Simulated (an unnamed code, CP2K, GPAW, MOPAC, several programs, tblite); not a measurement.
AgYTe2 (ordering on rocksalt) from semi-empirical methods to plane-wave DFT

AgYTe2, ordered on the rocksalt lattice (Pmmn) with 8 atoms a cell, relaxed with r2SCAN in the unnamed code, was computed with several methods. Space group Pmmn (No. 59), orthorhombic; conventional cell a = 4.411 Å, b = 6.042 Å, c = 8.835 Å, 29.43 Å³ an atom. Ag has 6 Te at 3.03–3.22 Å; Te has 2 Y at 3.02 Å and 4 Ag at 3.03–3.08 Å; Y has 6 Te at 3.02–3.16 Å; Te has 4 Y at 3.06–3.16 Å and 2 Ag at 3.22 Å. Simulation only: spin-unpolarised, and no claim that this is the phase found in nature.

```cif
data_structure
_symmetry_space_group_name_H-M 'Pmmn:1'
_symmetry_Int_Tables_number 59
_cell_length_a 4.4107
_cell_length_b 6.0423
_cell_length_c 8.8348
_cell_angle_alpha 90.000
_cell_angle_beta 90.000
_cell_angle_gamma 90.000
_cell_volume 235.46
loop_
_atom_site_label
_atom_site_type_symbol
_atom_site_symmetry_multiplicity
_atom_site_Wyckoff_symbol
_atom_site_fract_x
_atom_site_fract_y
_atom_site_fract_z
_atom_site_occupancy
Ag1 Ag 2 a 0.00000 0.00000 0.86746 1
Te1 Te 2 b 0.00000 0.50000 0.88873 1
Y1 Y 2 a 0.00000 0.00000 0.34558 1
Te2 Te 2 b 0.00000 0.50000 0.39767 1
```

Gaps and times are for a single point on this cell; volume and bulk modulus come from each method's own relaxation or energy curve at fixed shape, which is too stiff where a cell has free coordinates or axes. Times are rough, from shared hosts (Arm Neoverse V1), and each method has its own mesh and cell size. A double dagger marks a value from a curve with shape and coordinates held. PM7 (MOPAC) and PM6 (MOPAC): levels, charges or heat of formation failed a check of plausibility, so no values are given. PM6 (MOPAC), PM7 (MOPAC), GFN1-xTB (tblite) treat a cluster of cells at its zone centre, which samples few k points: where these miss a band edge, the gap comes out too large for that reason alone. Gaps from k meshes are read at a limited set of points (mesh, symmetry points, PBE's band edges), so each method's own least gap may be somewhat smaller. xTB and the PM methods were fitted mostly to molecules, and can miss a solid's gap by electronvolts. Minimal bases can be far off for gaps. GLLB-SC's gap includes the derivative discontinuity. d marks a direct gap, i an indirect one (no mark: not told apart), a dash a value that wasn't computed or didn't pass its checks.

```tsv
method	kind	gap (eV)	own volume (Å³/atom)	bulk modulus (GPa)	atoms computed	processor time
GFN1-xTB (tblite)	tight binding	1.08	–	–	32	–
PM7 (MOPAC)	semi-empirical	–	–	–	32	–
light PBE (260 eV, its own mesh)	light plane-wave	0.44 i	–	–	8	6.8 s
PBE/SZV (CP2K)	small basis	0.23 i	30.08‡	55‡	8	–
PM6 (MOPAC)	semi-empirical	–	–	–	32	–
PBE	semilocal	0.42 i	29.40	51‡	8	42 s
PBE/DZVP (CP2K)	small basis	0.47 i	29.78‡	52‡	8	–
r2SCAN	semilocal	0.75 i	29.43	55‡	8	99 s
GLLB-SC (GPAW)	model potential	1.05	–	–	8	–
```

Against r2SCAN (0.75 eV) the nearest gap at the points sampled is that of PBE/DZVP (CP2K) (-0.29 eV) and the farthest that of PBE/SZV (CP2K) (-0.52 eV). r2SCAN is only a yardstick of convenience: semilocal gaps usually lie below measured ones, which GLLB-SC and hybrids aim to mend.

Volumes against r2SCAN's: PBE -0.1 %.

Runs without a result: GFN2-xTB (tblite) (single point).

No spin-orbit coupling is included; it can move band edges with weight on the heavy atoms by tenths of an eV.
